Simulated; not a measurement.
# Sn3O: vibrations against volume, part 2 of 4

The task, for Sn3O: derive Grüneisen parameters.

DFT PBEsol, scalar-relativistic, plane waves, PAW. The cell was made up by rule, so the compound may not exist in this form.

## 3. Phonons at Γ at 0.98 V

input.yaml reads:

```yaml
crystal:
  lattice:
    - [2.8416077765, 1.6406030147, 6.0583601446]
    - [-2.8416077765, 1.6406030147, 6.0583601446]
    - [0.0, -3.2812060294, 6.0583601446]
  atoms:
    - { symbol: Sn, position: [0.0760826717, 0.4239173283, 0.75] }
    - { symbol: Sn, position: [0.75, 0.0760826717, 0.4239173283] }
    - { symbol: Sn, position: [0.4239173283, 0.75, 0.0760826717] }
    - { symbol: Sn, position: [0.9239173283, 0.5760826717, 0.25] }
    - { symbol: Sn, position: [0.25, 0.9239173283, 0.5760826717] }
    - { symbol: Sn, position: [0.5760826717, 0.25, 0.9239173283] }
    - { symbol: O, position: [0.5, 0.5, 0.5] }
    - { symbol: O, position: [0.0, 0.0, 0.0] }
basis:
  ecutwfc: 420
kpoints:
  mp_grid: { grid: [6, 6, 6] }
hamiltonian:
  xc: pbesol
scf:
  occupations: { method: fermi_dirac, width: 0.15 }
output:
  eigenvalues: true
phonons:
  method: dfpt
  eigenvectors: true
```

The run is started by

```bash
$ dft run input.yaml --threads 2 --pin off --max-ram 6144MiB --backend cpu --events-out ev --progress --plain --runs-dir out
```

Standard output:

```text
Warning: RAYON_NUM_THREADS=2 ignored (pool sized by the plan → 2); use --threads N
band count auto-derived: 59 (N_el = 96.0; filled up to band 48; 58 by the electrons, moments and atoms)
Engine: dft, aarch64-unknown-linux-gnu
Pseudopotentials: kind: paw
Pseudopotential: Sn, paw, valence charge 14, recommended cutoff 420 eV (normal), Sn.paw
Pseudopotential: O, paw, valence charge 6, recommended cutoff 420 eV (normal), O.paw
Functional definition: PBEsol
  exchange = pbesol_x
  correlation = pbesol_c
Crystal: 8 atoms, lattice volume = 169.463 Å³
Basis set: ecut = 420 eV, 3327 PW (Γ), exchange–correlation on 96×96×96 points (8 copies of the dense FFT grid, shifted against one another)
Bands: 59, of which v1, the nominal top of the filled ones, is band 48 counted from 1 (47 counted from 0)
Symmetry: 12 space group operations
k-points: 112 of 216 (irreducible under 1 space group operation, time reversal used)
Non-local potential: Sn, projectors of the file, l = 0: 2, l = 1: 2, l = 2: 2, l = 3: 2
Non-local potential: O, projectors of the file, l = 0: 2, l = 1: 2, l = 2: 1
PAW form: soft (Blöchl's): semilocal exchange-correlation on the pseudo side does not see the compensation charge
PAW frozen core: Sn, regenerated for the run's functional, and the local potential with it (the file was generated under x = pbe(κ = 0.804, μ = 0.2195149727645171), c = pbe(β = 0.06672455060314922))
PAW frozen core: O, regenerated for the run's functional, and the local potential with it (the file was generated under x = pbe(κ = 0.804, μ = 0.2195149727645171), c = pbe(β = 0.06672455060314922))
PAW one-centre angular grid: Sn, 590 points (default); XC on 64 Gauss nodes
PAW one-centre angular grid: O, 110 points (default); XC on 64 Gauss nodes
Initial density: superposition of atomic densities (neutral atoms: chi_scale 0, normalization atom), corrected by the library's trained network
Initial wavefunctions: pseudopotential atomic-orbital guess
Functional: x = pbesol(κ = 0.804, μ = 0.12345679012345678), c = pbesol(β = 0.046)
SCF iter   1: F=—  HF=-36817.703298 eV  |F-HF|=—  |Δ(HF+E_count)|=         —  Δρ=1.46e-2  dr2=4.57e-1  ethr=1.77e-3  ⟨swp⟩=7.9  Hψ=27387  notcnv=0
preconditioner: auto → Kerker (q_TF=auto, 2.482 Å⁻¹)  [metal: Δε(μ)=0.002 eV  Ē_g=18.494 eV  σ=0.150 eV  W_gap=0.00  n_scr=46 (ndim 8)  ℏωp=27.9 eV  f_vac=0.000  D(μ)=4.16/eV (n_scr^D=22)]
SCF iter   2: F=—  HF=-36817.643273 eV  |F-HF|=—  |Δ(HF+E_count)|=   6.00e-2  Δρ=6.18e-3  dr2=1.07e-1  ethr=4.76e-4  ⟨swp⟩=1.1  Hψ=7631  notcnv=0
SCF iter   3: F=—  HF=-36817.626096 eV  |F-HF|=—  |Δ(HF+E_count)|=   1.72e-2  Δρ=1.15e-3  dr2=4.86e-3  ethr=1.12e-4  ⟨swp⟩=2.0  Hψ=7577  notcnv=0
SCF iter   4: F=—  HF=-36817.624616 eV  |F-HF|=—  |Δ(HF+E_count)|=   1.48e-3  Δρ=2.70e-4  dr2=1.38e-4  ethr=5.07e-6  ⟨swp⟩=2.0  Hψ=8081  notcnv=0
SCF iter   5: F=—  HF=-36817.624602 eV  |F-HF|=—  |Δ(HF+E_count)|=   1.43e-5  Δρ=9.18e-5  dr2=1.72e-5  ethr=1.44e-7  ⟨swp⟩=2.7  Hψ=11808  notcnv=0
SCF iter   6: F=—  HF=-36817.624602 eV  |F-HF|=—  |Δ(HF+E_count)|=   3.40e-7  Δρ=1.97e-5  dr2=7.74e-7  ethr=1.79e-8  ⟨swp⟩=3.0  Hψ=13132  notcnv=0
SCF iter   7: F=—  HF=-36817.624641 eV  |F-HF|=—  |Δ(HF+E_count)|=   3.84e-5  Δρ=6.83e-6  dr2=9.06e-8  ethr=8.06e-10  ⟨swp⟩=2.0  Hψ=11980  notcnv=0
SCF iter   8: F=—  HF=-36817.624641 eV  |F-HF|=—  |Δ(HF+E_count)|=   1.83e-8  Δρ=1.69e-6  dr2=6.10e-9  ethr=9.44e-11  ⟨swp⟩=2.6  Hψ=12593  notcnv=0
SCF iter   9: F=—  HF=-36817.624641 eV  |F-HF|=—  |Δ(HF+E_count)|=   1.83e-9  Δρ=5.29e-7  dr2=3.51e-10  ethr=6.36e-12  ⟨swp⟩=2.0  Hψ=12014  notcnv=0
SCF iter  10: F=—  HF=-36817.624641 eV  |F-HF|=—  |Δ(HF+E_count)|=  7.28e-12  Δρ=9.32e-8  dr2=1.24e-11  ethr=1.00e-12  ⟨swp⟩=2.0  Hψ=12153  notcnv=0
SCF iter  11: F=-36817.624641 eV  HF=-36817.624641 eV  |F-HF|=0.00e0  |Δ(HF+E_count)|=    0.00e0  Δρ=1.87e-8  dr2=4.94e-13  ethr=1.00e-12  ⟨swp⟩=6.0  Hψ=26263  notcnv=0
SCF 1 converged in 11 iterations: F = -36817.624641 eV  dr2 = 4.94e-13
DFPT response loops at Γ: preconditioner auto → Kerker (q_TF=auto, 2.482 Å⁻¹) (partly filled bands, converged f_vac=0.000); β = 1.00, the filter's whole step (`scf.mixing.beta` (0.50) is not read by the response loops under this deck's `scf.mixing.preconditioner`; to damp them name `kerker` or `kerker_dos`, under which they read `scf.mixing.beta`, and type it under 1.00, their step now; both keys bind the ground state too); Broyden in place of MSR1
SCF converged after 11 iterations
Free energy (F): -36817.624641 eV
Harris-Foulkes:  -36817.624641 eV  (|F-HF|=0.00e0)
Internal energy: -36817.320998 eV  (E = F + TS)
E sigma→0 (E₀):  -36817.472820 eV
Entropy (-TS):   -0.303642 eV (-37.955 meV/atom)
Fermi energy:    11.251191 eV
--- Per-component energies (eV) ---
  E_band       = -438.306520
  E_kinetic    = 1468.007499
  E_local      = -5469.062248  (includes V_loc(G=0)·N_el)
  E_nonlocal   = -88.333031
  E_hartree    = 3301.567419
  E_xc         = -2425.555444
  E_vxc        = -772.913722  (∫ρ·V_xc dr)
  E_paw        = -24682.461202  (= ΣΔE_a)
  E_vpaw       = -2179.144522  (= ΣTr[D̂ρ^β])
  E_aug_tail   = 0.004668  (compensation charges beyond the density's cutoff)
  E_ewald      = -8923.268274
  E_core_change = 1.779614  (= ΣΔE_core)
  E_smearing   = -0.303642  (= −TS)
  E_closure    = -0.000000  (closes the sum)
  Σ components = -36817.624641   (vs F -36817.624641, Δ=0.00e0)
--- Band table (eV; the first three rows and the last of 112) ---
  k-point 0: bands = ["-10.5310", "-10.4488", "-10.3939", "-10.3885", "-10.3885", "-10.3772", "-10.3623", "-10.3623", "-10.3545", "-10.3317", "-10.3317", "-10.3197", "-10.3197", "-10.3082", "-10.2926", "-10.2926", "-10.2815", "-10.2815", "-10.2648", "-10.2603", "-10.2592", "-10.2515", "-10.2468", "-10.2468", "-10.2396", "-10.2396", "-10.2373", "-10.2373", "-10.2021", "-10.2021", "-7.3811", "-7.2252", "1.4069", "2.2681", "4.2679", "4.2679", "5.6157", "5.6157", "5.7555", "6.0315", "6.0315", "7.0058", "7.2703", "8.8375", "8.8375", "10.0235", "10.0235", "10.7143", "10.9192", "11.7511", "11.7511", "12.2921", "12.5074", "13.9511", "13.9511", "15.6673", "15.6673", "16.4119", "17.8667"]
  k-point 1: bands = ["-10.5353", "-10.4687", "-10.3969", "-10.3851", "-10.3758", "-10.3746", "-10.3620", "-10.3612", "-10.3500", "-10.3483", "-10.3352", "-10.3242", "-10.3224", "-10.3163", "-10.3163", "-10.2994", "-10.2870", "-10.2825", "-10.2751", "-10.2667", "-10.2624", "-10.2614", "-10.2397", "-10.2368", "-10.2284", "-10.2208", "-10.2151", "-10.2115", "-10.2029", "-10.1873", "-7.3666", "-7.2309", "1.4572", "2.4044", "3.8527", "4.1979", "4.9964", "5.0841", "5.8413", "6.0708", "6.6687", "7.3290", "7.9580", "8.7939", "8.9837", "9.1930", "10.1346", "10.8575", "11.2355", "11.2390", "12.5356", "12.6712", "13.5684", "13.7675", "14.1192", "15.2825", "15.4418", "16.6110", "16.8255"]
  k-point 2: bands = ["-10.5380", "-10.5041", "-10.4124", "-10.4123", "-10.3846", "-10.3769", "-10.3705", "-10.3556", "-10.3537", "-10.3449", "-10.3423", "-10.3303", "-10.3176", "-10.3045", "-10.3018", "-10.2898", "-10.2893", "-10.2845", "-10.2779", "-10.2675", "-10.2656", "-10.2600", "-10.2484", "-10.2347", "-10.2198", "-10.2099", "-10.2019", "-10.1838", "-10.1810", "-10.1775", "-7.3297", "-7.2505", "1.6666", "2.7563", "2.9846", "4.1199", "4.2352", "4.4990", "6.1507", "6.4092", "7.4198", "7.8537", "7.9407", "8.5515", "8.5756", "9.1389", "10.1956", "11.3898", "11.7440", "12.2610", "12.4752", "13.7882", "13.8654", "14.0465", "14.7909", "15.2618", "15.4996", "16.1738", "16.2237"]
  k-point 111: bands = ["-10.5127", "-10.5127", "-10.3846", "-10.3846", "-10.3745", "-10.3745", "-10.3745", "-10.3745", "-10.3182", "-10.3182", "-10.3182", "-10.3182", "-10.3023", "-10.3023", "-10.2866", "-10.2866", "-10.2866", "-10.2866", "-10.2735", "-10.2735", "-10.2514", "-10.2514", "-10.2514", "-10.2514", "-10.2483", "-10.2483", "-10.2206", "-10.2206", "-10.2206", "-10.2206", "-7.3047", "-7.3047", "1.6633", "1.6633", "4.5475", "4.5475", "4.5475", "4.5475", "6.5195", "6.5195", "8.0013", "8.0013", "8.0013", "8.0013", "9.4069", "9.4069", "10.5274", "10.5274", "10.5690", "10.5690", "10.5690", "10.5690", "14.3401", "14.3401", "14.3401", "14.3401", "14.9019", "14.9019", "18.4824"]
--- Phonons (Γ-DFPT): 5 representative perturbations + reference, on 112 of 216 k-points (Σ response iterations 18) ---
  k mesh reduced under 1 symmetry operation, with k and −k counted as one. Each operation leaves every solved perturbation unchanged. A smaller set is not used because it would not reduce the number of displacements times k-points to solve
  ASR residual: 1.859e-4 → 0.000e0 eV/Å²; symmetrization residual: 4.674e-5 eV/Å²
  ASR residual per site (eV/Å²): 1.86e-5 1.86e-5 1.86e-5 1.86e-5 1.86e-5 1.86e-5 1.86e-4 1.86e-4
  Γ frequencies (cm⁻¹): -177.43 -177.43 -132.65 0.00 0.00 0.00 17.02 17.02 31.82 31.82 41.53 41.53 80.12 80.12 81.75 86.58 87.93 87.93 108.91 114.85 141.97 141.97 152.85 186.65
  non-analytic LO–TO correction: not included (Born effective charges unavailable; polar crystals: no LO–TO splitting at Γ)
```

Wall time 8.7 min (2 threads of Arm Neoverse V2, shared host); peak memory 3.6 GiB.

The optical modes at Γ, the three translations left out (i: imaginary):

| cm⁻¹ | THz | modes |
| --- | --- | --- |
| 177i | 5.32i | 2 |
| 133i | 3.98i | 1 |
| 17 | 0.51 | 2 |
| 32 | 0.95 | 2 |
| 42 | 1.25 | 2 |
| 80 | 2.40 | 2 |
| 82 | 2.45 | 1 |
| 87 | 2.60 | 1 |
| 88 | 2.64 | 2 |
| 109 | 3.27 | 1 |
| 115 | 3.44 | 1 |
| 142 | 4.26 | 2 |
| 153 | 4.58 | 1 |
| 187 | 5.60 | 1 |

(Continued in part 3 of 4.)
